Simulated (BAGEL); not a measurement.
# C2H6MgS (MgMe(SMe)): RI-MP2/6-31G(d) (density fitting with qzvpp-jkfit, spherical functions)

What is the energy change on altering one bond length of C2H6MgS (MgMe(SMe)) at RI-MP2/6-31G* (density fitting with qzvpp-jkfit, spherical functions)? 

Program for the calculation: BAGEL 1.2.2.

### Step 1. Starting point

The species is C2H6MgS (10 atoms), meant as a singlet with charge 0. As SMILES, `[CH3][Mg][S]C`. Geometry: a GFN2-xTB relaxation, a rough one for these elements and not checked as a minimum.

Bond lengths: Mg1–C2 2.118 Å, Mg1–S6 2.351 Å, S6–C7 1.823 Å, C2–H3 1.091 Å, C2–H4 1.091 Å, C2–H5 1.087 Å, C7–H8 1.091 Å, C7–H9 1.087 Å, C7–H10 1.090 Å. Some angles: C2–Mg1–S6 125.7°, Mg1–S6–C7 94.2°, Mg1–C2–H3 109.0°, Mg1–C2–H4 108.2°, Mg1–C2–H5 114.5°, S6–C7–H8 110.3°, S6–C7–H9 106.8°, S6–C7–H10 110.0°, H3–C2–H4 108.3°, H3–C2–H5 108.3°.

### Step 2. The energy at RI-MP2/6-31G(d) (density fitting with qzvpp-jkfit, spherical functions)

calc.json reads:

```json
{ "bagel": [

{
  "title": "molecule",
  "basis": "6-31gs.json",
  "df_basis": "qzvpp-jkfit",
  "angstrom": "true",
  "geometry": [
    { "atom": "Mg", "xyz": [    0.647000,   -1.607940,   -0.296560 ] },
    { "atom": "C", "xyz": [    0.367360,   -0.882950,    1.673360 ] },
    { "atom": "H", "xyz": [   -0.697350,   -0.715620,    1.842340 ] },
    { "atom": "H", "xyz": [    0.883210,    0.074720,    1.760630 ] },
    { "atom": "H", "xyz": [    0.736660,   -1.543090,    2.453490 ] },
    { "atom": "S", "xyz": [    0.122860,   -0.448490,   -2.273820 ] },
    { "atom": "C", "xyz": [   -0.430500,    1.055860,   -1.405110 ] },
    { "atom": "H", "xyz": [   -1.182300,    0.805100,   -0.654630 ] },
    { "atom": "H", "xyz": [   -0.869280,    1.707600,   -2.155890 ] },
    { "atom": "H", "xyz": [    0.422320,    1.554820,   -0.943810 ] }
  ]
},
{ "title": "hf" },
{ "title": "mp2", "ncore": 8 }

]}
```

The basis set 6-31G* is read from a file made from the Basis Set Exchange's data (not shown).

Started as:

```console
$ BAGEL_NUM_THREADS=1 BAGEL calc.json > calc.out
```

The program printed:

```text
* using 1 threads per process

  ===============================================================
  ===============================================================

  *** Geometry ***

  { "atom" : "Mg", "xyz" : [      1.222653,     -3.038566,     -0.560417 ] },
  { "atom" : "C", "xyz" : [      0.694210,     -1.668534,      3.162192 ] },
  { "atom" : "H", "xyz" : [     -1.317801,     -1.352326,      3.481518 ] },
  { "atom" : "H", "xyz" : [      1.669025,      0.141200,      3.327109 ] },
  { "atom" : "H", "xyz" : [      1.392086,     -2.916017,      4.636424 ] },
  { "atom" : "S", "xyz" : [      0.232172,     -0.847523,     -4.296897 ] },
  { "atom" : "C", "xyz" : [     -0.813527,      1.995286,     -2.655273 ] },
  { "atom" : "H", "xyz" : [     -2.234223,      1.521419,     -1.237071 ] },
  { "atom" : "H", "xyz" : [     -1.642701,      3.226896,     -4.074042 ] },
  { "atom" : "H", "xyz" : [      0.798069,      2.938184,     -1.783542 ] },

  Number of auxiliary basis functions:      498

  Since a DF basis is specified, we compute 2- and 3-index integrals:
    o Being stored without compression. Storage requirement is 0.023 GB

  Number of basis functions:       76
  Number of electrons      :       46

    * METHOD: MOLECULE                             0.80

  *** RHF ***

  === Nuclear Repulsion ===
   173.7202472668

      * DIIS with orbital gradients will be used.

  === RHF iteration (6-31gs.json) ===
      0       -676.23450530          0.01373276           0.11
      1       -676.32378039          0.00563705           0.13
      2       -676.33976173          0.00139372           0.11
      3       -676.34114543          0.00022981           0.14
      4       -676.34120702          0.00008028           0.15
      5       -676.34121821          0.00002540           0.15
      6       -676.34121948          0.00000877           0.12
      7       -676.34121963          0.00000331           0.11
      8       -676.34121966          0.00000113           0.12
      9       -676.34121966          0.00000040           0.15
     10       -676.34121966          0.00000013           0.14
     11       -676.34121966          0.00000006           0.13
     12       -676.34121966          0.00000002           0.13
     13       -676.34121966          0.00000001           0.13
    * SCF iteration converged.

    * Permanent dipole moment:
           (   -0.539548,     1.189804,    -0.768654) a.u.

    * METHOD: HF                                   2.22

  *** RHF ***

  === Nuclear Repulsion ===
   173.7202472668

      * DIIS with orbital gradients will be used.

  === RHF iteration (6-31gs.json) ===
      0       -676.34121966          0.00000000           0.14
    * SCF iteration converged.

    * Permanent dipole moment:
           (   -0.539548,     1.189805,    -0.768654) a.u.

  === DF-MP2 calculation ===

    * freezing 8 orbitals
    * 3-index integral transformation done
    * assembly done

      MP2 correlation energy:   -0.4177877147      0.12

      MP2 total energy:       -676.7590073736

    * METHOD: MP2                                  0.44

  ===============================================================
```

Run time: 4.2 s. Hardware: 1 thread of Intel Xeon at 2.50GHz (Skylake/Cascade Lake), shared host.

### Step 3. The distorted shape

input.json reads:

```json
{ "bagel": [

{
  "title": "molecule",
  "basis": "6-31gs.json",
  "df_basis": "qzvpp-jkfit",
  "angstrom": true,
  "geometry": [
    { "atom": "Mg", "xyz": [       0.492263,      -1.895207,      -0.322738 ] },
    { "atom": "C", "xyz": [       0.212623,      -1.170217,       1.647182 ] },
    { "atom": "H", "xyz": [      -0.852087,      -1.002887,       1.816162 ] },
    { "atom": "H", "xyz": [       0.883210,       0.074720,       1.760630 ] },
    { "atom": "H", "xyz": [       0.581923,      -1.830357,       2.427312 ] },
    { "atom": "S", "xyz": [      -0.031877,      -0.735757,      -2.299998 ] },
    { "atom": "C", "xyz": [      -0.585237,       0.768593,      -1.431288 ] },
    { "atom": "H", "xyz": [      -1.337037,       0.517833,      -0.680808 ] },
    { "atom": "H", "xyz": [      -1.024017,       1.420333,      -2.182068 ] },
    { "atom": "H", "xyz": [       0.267583,       1.267553,      -0.969988 ] }
  ]
},

{
  "title": "hf"
},

{
  "title": "mp2",
  "ncore": 8
}

]}
```

The basis set 6-31G* is read from a file made from the Basis Set Exchange's data (not shown).

Started as:

```console
$ BAGEL_NUM_THREADS=1 BAGEL input.json > input.out
```

The program printed:

```text
* using 1 threads per process

  ===============================================================
  ===============================================================

  *** Geometry ***

  { "atom" : "Mg", "xyz" : [      0.930242,     -3.581422,     -0.609886 ] },
  { "atom" : "C", "xyz" : [      0.401799,     -2.211390,      3.112723 ] },
  { "atom" : "H", "xyz" : [     -1.610211,     -1.895182,      3.432049 ] },
  { "atom" : "H", "xyz" : [      1.669025,      0.141200,      3.327109 ] },
  { "atom" : "H", "xyz" : [      1.099675,     -3.458873,      4.586955 ] },
  { "atom" : "S", "xyz" : [     -0.060239,     -1.390379,     -4.346366 ] },
  { "atom" : "C", "xyz" : [     -1.105938,      1.452430,     -2.704742 ] },
  { "atom" : "H", "xyz" : [     -2.526634,      0.978563,     -1.286541 ] },
  { "atom" : "H", "xyz" : [     -1.935112,      2.684040,     -4.123511 ] },
  { "atom" : "H", "xyz" : [      0.505659,      2.395328,     -1.833012 ] },

  Number of auxiliary basis functions:      498

  Since a DF basis is specified, we compute 2- and 3-index integrals:
    o Being stored without compression. Storage requirement is 0.023 GB

  Number of basis functions:       76
  Number of electrons      :       46

    * METHOD: MOLECULE                             0.67

  *** RHF ***

  === Nuclear Repulsion ===
   172.7306650173

      * DIIS with orbital gradients will be used.

  === RHF iteration (6-31gs.json) ===
      0       -676.20042546          0.01320977           0.14
      1       -676.28386940          0.00545488           0.15
      2       -676.29908638          0.00151676           0.14
      3       -676.30065592          0.00025170           0.14
      4       -676.30072779          0.00008991           0.14
      5       -676.30074005          0.00002583           0.12
      6       -676.30074112          0.00000778           0.12
      7       -676.30074121          0.00000274           0.12
      8       -676.30074122          0.00000093           0.12
      9       -676.30074122          0.00000034           0.12
     10       -676.30074122          0.00000012           0.12
     11       -676.30074122          0.00000005           0.12
     12       -676.30074122          0.00000002           0.12
     13       -676.30074122          0.00000001           0.12
    * SCF iteration converged.

    * Permanent dipole moment:
           (   -0.463509,     1.351300,    -0.738292) a.u.

    * METHOD: HF                                   2.17

  *** RHF ***

  === Nuclear Repulsion ===
   172.7306650173

      * DIIS with orbital gradients will be used.

  === RHF iteration (6-31gs.json) ===
      0       -676.30074122          0.00000000           0.13
    * SCF iteration converged.

    * Permanent dipole moment:
           (   -0.463509,     1.351300,    -0.738293) a.u.

  === DF-MP2 calculation ===

    * freezing 8 orbitals
    * 3-index integral transformation done
    * assembly done

      MP2 correlation energy:   -0.4204264636      0.09

      MP2 total energy:       -676.7211676884

    * METHOD: MP2                                  0.40

  ===============================================================
```

Wall time 3.9 s (1 thread of Intel Xeon at 2.50GHz (Skylake/Cascade Lake), shared host).

### Step 4. Results

Level: RI-MP2/6-31G* (density fitting with qzvpp-jkfit, spherical functions), 8 core orbitals frozen.

| quantity | value |
| --- | --- |
| first shape: total energy | -676.75901 Eh |
| first shape: correlation energy (8 core orbitals frozen) | -417.8 mEh |
| distorted shape: total energy | -676.72117 Eh |
| distorted shape: correlation energy (8 core orbitals frozen) | -420.4 mEh |
| energy change with the C2–H4 bond stretched from 1.091 to 1.419 Å | 1.030 eV |

With the C2–H4 bond stretched from 1.091 to 1.419 Å the energy rises by 1.03 eV (99 kJ/mol). The first shape isn't relaxed at this level, so the change isn't measured from a minimum.
